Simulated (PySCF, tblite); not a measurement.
# CH₃F₃Ge: bond homolysis, part 2 of 3

tblite 0.8.0 and PySCF 2.14.0. Atoms count from 0. The steps go on from the part before.

## Step 10: Harmonic vibrations (CH₂F₃Ge radical): PBE0-D3(BJ)/def2-SVP

The job: settings as JSON, then the geometry in Å.

```
{"job": {"xc": "PBE0", "basis": "def2-SVP", "d3": "d3bj", "grid": 2, "kind": "hessian"}, "charge": 0, "multiplicity": 2}
F      1.618607    -0.097115    -1.083348
C      0.993226    -0.041890     0.097116
F      1.466340     1.020475     0.756750
F      1.349285    -1.133857     0.789557
Ge    -0.999681     0.048297    -0.122923
H     -1.450680    -1.210084    -0.890400
H     -1.631708     0.136411     1.280186
```

What it wrote:

```text
coarse grid: 33440 points
cycle   1  E = -2414.5493372924  dE =  1.904e-02  |g| = 6.325e-01  |ddm| = 1.967e+00
cycle   2  E = -2414.4072235573  dE =  1.421e-01  |g| = 9.258e-01  |ddm| = 9.782e-01
cycle   3  E = -2414.6834809836  dE = -2.763e-01  |g| = 4.511e-02  |ddm| = 5.952e-01
cycle   4  E = -2414.6839675401  dE = -4.866e-04  |g| = 2.330e-02  |ddm| = 4.439e-02
cycle   5  E = -2414.6840959575  dE = -1.284e-04  |g| = 2.796e-03  |ddm| = 1.608e-02
cycle   6  E = -2414.6841001245  dE = -4.167e-06  |g| = 1.189e-03  |ddm| = 3.988e-03
final grid: 69808 points
cycle   7  E = -2414.6841047466  dE = -5.699e-08  |g| = 1.614e-03  |ddm| = 2.265e-03
cycle   8  E = -2414.6841038820  dE =  8.645e-07  |g| = 2.350e-03  |ddm| = 2.517e-03
cycle   9  E = -2414.6841056403  dE = -1.758e-06  |g| = 8.029e-05  |ddm| = 1.482e-03
cycle  10  E = -2414.6841056486  dE = -8.281e-09  |g| = 5.220e-05  |ddm| = 1.925e-04
cycle  11  E = -2414.6841056513  dE = -2.674e-09  |g| = 1.316e-05  |ddm| = 1.406e-04
cycle  12  E = -2414.6841056513  dE = -7.367e-11  |g| = 4.389e-06  |ddm| = 1.525e-05
converged SCF energy = -2414.6841056513

mode    cm-1
  1     118.3
  2     209.7
  3     213.4
  4     307.8
  5     503.3
  6     521.5
  7     597.2
  8     619.3
  9     749.6
 10     825.2
 11    1185.1
 12    1205.0
 13    1205.9
 14    2124.2
 15    2159.3
ZPE 75.035  H(298)-E 93.234  G(298)-E -7.201 kJ/mol  S 336.86 J/(mol K)
```

Run time: 2.8 min. Hardware: 1 thread of Arm Neoverse V2, shared host; peak memory 1.6 GiB.

Zero-point energy 75.03 kJ/mol (xTB gave 63.48).

## Step 11: Single point (CH₂F₃Ge radical): M06-2X/def2-TZVP

Geometry: PBE0-D3(BJ)/def2-SVP.

Settings changed since step 10:

```diff
@@ -1,2 +1,2 @@
-{"job": {"xc": "PBE0", "basis": "def2-SVP", "d3": "d3bj", "grid": 2, "kind": "hessian"}, "charge": 0, "multiplicity": 2}
+{"job": {"kind": "sp", "xc": "M06-2X", "basis": "def2-TZVP", "grid": 3}, "charge": 0, "multiplicity": 2}
 F      1.618607    -0.097115    -1.083348
```

What it wrote:

```text
coarse grid: 33440 points
cycle   1  E = -2415.6818540972  dE =  7.551e-02  |g| = 6.551e-01  |ddm| = 1.603e+00
cycle   2  E = -2415.6416032122  dE =  4.025e-02  |g| = 8.068e-01  |ddm| = 7.010e-01
cycle   3  E = -2415.8253803898  dE = -1.838e-01  |g| = 4.417e-02  |ddm| = 3.252e-01
cycle   4  E = -2415.8259308536  dE = -5.505e-04  |g| = 2.630e-02  |ddm| = 4.027e-02
cycle   5  E = -2415.8260952321  dE = -1.644e-04  |g| = 4.127e-03  |ddm| = 1.801e-02
cycle   6  E = -2415.8261081158  dE = -1.288e-05  |g| = 1.240e-03  |ddm| = 7.406e-03
cycle   7  E = -2415.8261097605  dE = -1.645e-06  |g| = 6.289e-04  |ddm| = 2.617e-03
final grid: 97160 points
cycle   8  E = -2415.8266955815  dE = -7.164e-06  |g| = 1.430e-03  |ddm| = 5.986e-03
cycle   9  E = -2415.8266959291  dE = -3.477e-07  |g| = 1.198e-03  |ddm| = 1.603e-03
cycle  10  E = -2415.8266963231  dE = -3.940e-07  |g| = 1.665e-04  |ddm| = 6.543e-04
cycle  11  E = -2415.8266963378  dE = -1.464e-08  |g| = 1.108e-04  |ddm| = 1.835e-04
cycle  12  E = -2415.8266963445  dE = -6.681e-09  |g| = 2.304e-05  |ddm| = 1.056e-04
converged SCF energy = -2415.8266963445
```

Wall time 24 s (1 thread of Arm Neoverse V2, shared host); peak memory 0.79 GiB.

## Step 12: Geometry optimisation with GFN2-xTB

This step treats CF3 radical, labelled `F[C](F)F` (the label fixes atoms and charge, not where charge and spin sit).

The job: settings as JSON, then the geometry in Å.

```
{"job": {"kind": "relax", "xc": "GFN2-xTB", "basis": "xTB"}, "charge": 0, "multiplicity": 2}
F      1.631000    -0.089000    -1.074800
C      0.970700    -0.028300     0.087400
F      1.464300     1.023700     0.774400
F      1.344300    -1.110100     0.781400
```

What it wrote:

```text
step      E/eV     max force
  0    -442.00877    2.810
  1    -442.11500    1.158
  2    -442.16434    0.598
  3    -442.18242    0.193
  4    -442.18360    0.034
  5    -442.18363    0.015
  6    -442.18365    0.014
  7    -442.18365    0.010
  8    -442.18366    0.004
```

The steps of the relaxation:

| step | energy from step 0 (eV) | largest force (eV/Å) |
| --- | --- | --- |
| 0 | 0.0000 | 2.8102 |
| 1 | -0.1062 | 1.1579 |
| 2 | -0.1556 | 0.5984 |
| 3 | -0.1736 | 0.1925 |
| 4 | -0.1748 | 0.0342 |
| 5 | -0.1749 | 0.0149 |
| 6 | -0.1749 | 0.0136 |
| 7 | -0.1749 | 0.0096 |
| 8 | -0.1749 | 0.0041 |

Close pairs (by a distance rule), those that changed most:

```csv
bond,before (Å),after (Å),change (Å)
C1–F2,1.350,1.320,-0.030
C1–F3,1.338,1.320,-0.018
F0–C1,1.338,1.320,-0.018
```

The next job starts from the end point, and lists it.

## Step 13: Vibrational analysis with GFN2-xTB

The job: settings as JSON, then the geometry in Å.

```
{"job": {"kind": "ir", "xc": "GFN2-xTB", "basis": "xTB"}, "charge": 0, "multiplicity": 2}
F      1.601765    -0.078238    -1.101279
C      1.071690    -0.035239     0.106978
F      1.430810     1.048446     0.769868
F      1.306048    -1.138618     0.792795
```

What it wrote:

```text
mode    cm-1     km/mol
  1     435.8     12.71
  2     435.9     12.70
  3     532.1     28.17
  4    1014.2      8.57
  5    1206.7    342.38
  6    1206.8    342.31
ZPE 28.899  H(298)-E 40.970  G(298)-E -38.866 kJ/mol  S 267.77 J/(mol K)
```

Which atoms move in the most intense modes:

| cm⁻¹ | km/mol | atoms |
| --- | --- | --- |
| 436 | 12.7 | F0 35 %, F2 34 %, F3 22 % |
| 436 | 12.7 | F3 39 %, F2 26 %, F0 26 % |
| 532 | 28.2 | C1 46 %, F3 18 %, F2 18 %, F0 18 % |
| 1014 | 8.6 | C1 36 %, F2 21 %, F0 21 %, F3 21 % |
| 1207 | 342.4 | C1 71 %, F2 15 %, F3 15 % |
| 1207 | 342.3 | C1 71 %, F0 19 % |

## Step 14: Geometry optimisation at PBE0-D3(BJ)/def2-SVP

This step treats CF3 radical, labelled `F[C](F)F` (the label fixes atoms and charge, not where charge and spin sit).

The job: settings as JSON, then the geometry in Å.

```
{"job": {"xc": "PBE0", "basis": "def2-SVP", "d3": "d3bj", "grid": 1, "kind": "geom"}, "charge": 0, "multiplicity": 2}
F      1.601765    -0.078238    -1.101279
C      1.071690    -0.035239     0.106978
F      1.430810     1.048446     0.769868
F      1.306048    -1.138618     0.792795
```

What it wrote:

```text
step   0  E = -336.98255635  max force = 0.012002
step   1  E = -336.98287691  max force = 0.006864
step   2  E = -336.98297237  max force = 0.002186
step   3  E = -336.98299210  max force = 0.000211
step   4  E = -336.98299277  max force = 0.000134
optimisation converged
```

Wall time 4.8 s (1 thread of Arm Neoverse V2, shared host).

The steps of the relaxation:

| step | energy from step 0 (eV) | largest force component (eV/Å) |
| --- | --- | --- |
| 0 | 0.0000 | 0.6172 |
| 1 | -0.0087 | 0.3530 |
| 2 | -0.0113 | 0.1124 |
| 3 | -0.0119 | 0.0109 |
| 4 | -0.0119 | 0.0069 |

Distances of close pairs at the start and the end, largest changes first:

```
 bond  before (Å)  after (Å)  change (Å)
C1–F2       1.320      1.311      -0.010
C1–F3       1.320      1.311      -0.009
F0–C1       1.320      1.311      -0.009
```

The final coordinates are the input of the step that follows.

```csv
at the end point,value
point group (found at 0.08 Å tolerance),C3v
"rotational constants (GHz, main isotopes)","10.969, 10.956, 5.668"
dipole moment (D),0.23
⟨S²⟩,0.752
```

## Step 15: Harmonic vibrations (CF3 radical): PBE0-D3(BJ)/def2-SVP

The job: settings as JSON, then the geometry in Å.

```
{"job": {"xc": "PBE0", "basis": "def2-SVP", "d3": "d3bj", "grid": 2, "kind": "hessian"}, "charge": 0, "multiplicity": 2}
F      1.270817    -0.503154     1.309178
C      1.061748    -0.038291     0.101547
F      1.549338    -0.841601    -0.811994
F      1.528276     1.179397    -0.030345
```

What it wrote:

```text
coarse grid: 4344 points
cycle   1  E = -336.8270229683  dE =  6.572e-01  |g| = 5.669e-01  |ddm| = 1.650e+00
cycle   2  E = -336.7208841639  dE =  1.061e-01  |g| = 8.163e-01  |ddm| = 8.691e-01
cycle   3  E = -336.9406846293  dE = -2.198e-01  |g| = 3.151e-02  |ddm| = 5.022e-01
cycle   4  E = -336.9410418321  dE = -3.572e-04  |g| = 9.378e-03  |ddm| = 2.837e-02
cycle   5  E = -336.9410904291  dE = -4.860e-05  |g| = 2.107e-03  |ddm| = 1.609e-02
cycle   6  E = -336.9410938903  dE = -3.461e-06  |g| = 6.232e-04  |ddm| = 3.156e-03
final grid: 46024 points
cycle   7  E = -336.9830266419  dE = -1.397e-05  |g| = 1.866e-03  |ddm| = 4.960e-03
cycle   8  E = -336.9830258086  dE =  8.333e-07  |g| = 2.506e-03  |ddm| = 2.575e-03
cycle   9  E = -336.9830278334  dE = -2.025e-06  |g| = 7.498e-05  |ddm| = 1.452e-03
cycle  10  E = -336.9830278375  dE = -4.103e-09  |g| = 2.930e-05  |ddm| = 8.588e-05
cycle  11  E = -336.9830278381  dE = -5.758e-10  |g| = 1.812e-05  |ddm| = 4.174e-05
cycle  12  E = -336.9830278382  dE = -1.234e-10  |g| = 8.681e-06  |ddm| = 1.733e-05
cycle  13  E = -336.9830278382  dE = -2.854e-11  |g| = 1.374e-06  |ddm| = 7.314e-06
converged SCF energy = -336.9830278382

mode    cm-1
  1     521.5
  2     522.0
  3     714.8
  4    1128.3
  5    1335.1
  6    1336.1
ZPE 33.243  H(298)-E 44.643  G(298)-E -34.083 kJ/mol  S 264.05 J/(mol K)
```

Run time: 20 s. Hardware: 1 thread of Arm Neoverse V2, shared host; peak memory 0.81 GiB.

Zero-point energy 33.24 kJ/mol (xTB gave 28.90).

## Step 16: Relaxing the molecule with GFN2-xTB

This step treats GeH3 radical, labelled `[GeH3]` (the label fixes atoms and charge, not where charge and spin sit).

The job: settings as JSON, then the geometry in Å.

```
{"job": {"kind": "relax", "xc": "GFN2-xTB", "basis": "xTB"}, "charge": 0, "multiplicity": 2}
Ge    -0.982400     0.038700    -0.131500
H     -1.328900     1.313200    -0.962000
H     -1.403600    -1.231900    -0.872200
H     -1.633900     0.119800     1.248100
```

What it wrote:

```text
step      E/eV     max force
  0     -92.09566    1.233
  1     -92.12551    1.050
  2     -92.21924    0.406
  3     -92.22521    0.357
  4     -92.24034    0.236
  5     -92.24158    0.184
  6     -92.24353    0.014
  7     -92.24354    0.006
```

Step by step:

```
step  energy from step 0 (eV)  largest force (eV/Å)
   0                   0.0000                1.2327
   1                  -0.0299                1.0495
   2                  -0.1236                0.4062
   3                  -0.1296                0.3574
   4                  -0.1447                0.2356
   5                  -0.1459                0.1836
   6                  -0.1479                0.0140
   7                  -0.1479                0.0065
```

Distances of close pairs at the start and the end, largest changes first:

```csv
bond,before (Å),after (Å),change (Å)
Ge0–H1,1.560,1.541,-0.019
Ge0–H3,1.528,1.541,+0.013
Ge0–H2,1.530,1.541,+0.011
```

The final coordinates are the input of the step that follows.

## Step 17: Vibrational analysis with GFN2-xTB

The job: settings as JSON, then the geometry in Å.

```
{"job": {"kind": "ir", "xc": "GFN2-xTB", "basis": "xTB"}, "charge": 0, "multiplicity": 2}
Ge    -0.839061     0.046444    -0.118227
H     -1.381695     1.240233    -0.927633
H     -1.454858    -1.163839    -0.847037
H     -1.673201     0.117051     1.175258
```

What it wrote:

```text
mode    cm-1     km/mol
  1     811.3    190.89
  2     814.1    197.09
  3     815.5    269.29
  4    1581.3    106.64
  5    1786.2    776.09
  6    1787.5    776.67
ZPE 45.434  H(298)-E 55.954  G(298)-E -12.618 kJ/mol  S 229.99 J/(mol K)
```

The strongest bands and the atoms that carry them (share of the mass-weighted mode):

```
cm⁻¹  km/mol                      atoms
 811   190.9           H2 52 %, H1 39 %
 814   197.1  H3 51 %, H2 27 %, H1 21 %
 816   269.3  H3 39 %, H1 38 %, H2 20 %
1581   106.6  H2 34 %, H1 33 %, H3 32 %
1786   776.1           H2 57 %, H1 40 %
1788   776.7           H3 64 %, H1 26 %
```

## Step 18: Relaxing the molecule at PBE0-D3(BJ)/def2-SVP

This step treats GeH₃ radical, labelled `[GeH3]` (the label fixes atoms and charge, not where charge and spin sit).

The job: settings as JSON, then the geometry in Å.

```
{"job": {"xc": "PBE0", "basis": "def2-SVP", "d3": "d3bj", "grid": 1, "kind": "geom"}, "charge": 0, "multiplicity": 2}
Ge    -0.839061     0.046444    -0.118227
H     -1.381695     1.240233    -0.927633
H     -1.454858    -1.163839    -0.847037
H     -1.673201     0.117051     1.175258
```

What it wrote:

```text
step   0  E = -2078.21324261  max force = 0.019411
step   1  E = -2078.21832316  max force = 0.005026
step   2  E = -2078.21841932  max force = 0.002902
step   3  E = -2078.21847288  max force = 0.000842
step   4  E = -2078.21846899  max force = 0.001469
step   5  E = -2078.21847568  max force = 0.000217
optimisation converged
```

Run time: 4 s. Hardware: 1 thread of Arm Neoverse V2, shared host.

Step by step:

```csv
step,energy from step 0 (eV),largest force component (eV/Å)
0,0.0000,0.9982
1,-0.1382,0.2584
2,-0.1409,0.1492
3,-0.1423,0.0433
4,-0.1422,0.0755
5,-0.1424,0.0112
```

Distances of close pairs at the start and the end, largest changes first:

```
  bond  before (Å)  after (Å)  change (Å)
Ge0–H1       1.541      1.542      +0.001
Ge0–H3       1.541      1.542      +0.001
Ge0–H2       1.541      1.542      +0.001
```

The next job starts from the end point, and lists it.

| at the end point | value |
| --- | --- |
| point group (found at 0.08 Å tolerance) | C3v |
| rotational constants (GHz, main isotopes) | 129.6, 129.3, 77.564 |
| dipole moment (D) | 0.01 |
| ⟨S²⟩ | 0.752 |

## Step 19: Harmonic vibrations (GeH₃ radical): PBE0-D3(BJ)/def2-SVP

The job: settings as JSON, then the geometry in Å.

```
{"job": {"xc": "PBE0", "basis": "def2-SVP", "d3": "d3bj", "grid": 2, "kind": "hessian"}, "charge": 0, "multiplicity": 2}
Ge    -0.988249     0.039920    -0.125524
H     -1.268898     1.306388    -0.959748
H     -1.420031    -1.229940    -0.885915
H     -1.672335     0.123448     1.253608
```

What it wrote:

```text
coarse grid: 14832 points
cycle   1  E = -2078.2076496366  dE = -7.679e-01  |g| = 2.168e-01  |ddm| = 1.259e+00
cycle   2  E = -2078.2087957652  dE = -1.146e-03  |g| = 2.235e-01  |ddm| = 2.401e-01
cycle   3  E = -2078.2184300806  dE = -9.634e-03  |g| = 5.926e-03  |ddm| = 1.200e-01
cycle   4  E = -2078.2184724995  dE = -4.242e-05  |g| = 1.413e-03  |ddm| = 1.506e-02
cycle   5  E = -2078.2184751748  dE = -2.675e-06  |g| = 5.237e-04  |ddm| = 3.231e-03
final grid: 29160 points
cycle   6  E = -2078.2184595817  dE = -3.895e-07  |g| = 3.420e-04  |ddm| = 1.351e-03
cycle   7  E = -2078.2184596595  dE = -7.781e-08  |g| = 3.142e-04  |ddm| = 7.116e-04
cycle   8  E = -2078.2184596944  dE = -3.489e-08  |g| = 6.757e-05  |ddm| = 2.679e-04
cycle   9  E = -2078.2184597010  dE = -6.645e-09  |g| = 2.866e-05  |ddm| = 1.782e-04
cycle  10  E = -2078.2184597025  dE = -1.443e-09  |g| = 1.324e-06  |ddm| = 1.001e-04
cycle  11  E = -2078.2184597025  dE =  1.364e-12  |g| = 2.326e-07  |ddm| = 7.931e-06
converged SCF energy = -2078.2184597025

mode    cm-1
  1     696.1
  2     858.7
  3     859.9
  4    2112.6
  5    2151.2
  6    2153.0
ZPE 52.823  H(298)-E 63.372  G(298)-E -5.195 kJ/mol  S 229.97 J/(mol K)
```

It took 11 s on 1 thread of Arm Neoverse V2, shared host.

Zero-point energy 52.82 kJ/mol (xTB gave 45.43).

(Continued in part 3 of 3.)
